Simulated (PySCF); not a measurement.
Molecule: CSiF3H3, in a box.

```
C Si F H
1.0
    13.00000    0.00000    0.00000
     0.00000   12.00000    0.00000
     0.00000    0.00000   13.00000
C Si F H
1 1 3 3
Direct
  0.42738 0.46858 0.55801
  0.54338 0.49559 0.48260
  0.64112 0.43820 0.53149
  0.53312 0.45022 0.36906
  0.56732 0.62430 0.47480
  0.41223 0.37920 0.56228
  0.43622 0.50046 0.63617
  0.36088 0.50911 0.52293
```

Base run:

| Quantity | Value |
| --- | --- |
| Program | PySCF 2.14.0 |
| Functional | PBEsol0 |
| Potentials or basis | def2-svp (all-electron) |
| k mesh | 1 × 1 × 1 |
| Occupations | fixed |
| Spin | no spin polarisation |

Its results: gap between the frontier levels 11.75 eV.

Question: The run is repeated on the same cell with these changes: functional from PBEsol0 to B3PW91. What comes out?

Answer: Gap between the frontier levels 11.38 eV.

Caveats: this is a molecule in a periodic box at the Γ point, so its band gap is the HOMO-LUMO gap; the basis of atomic orbitals isn't converged, which shifts pressures, moduli and gaps.

Run times: of two timed runs behind this (inputs of 8 atoms), the shorter took 12 s of wall time and the longer 13 s, on 2 threads of Intel Xeon at 2.7 GHz. The hosts were shared with other jobs, which can slow a run.
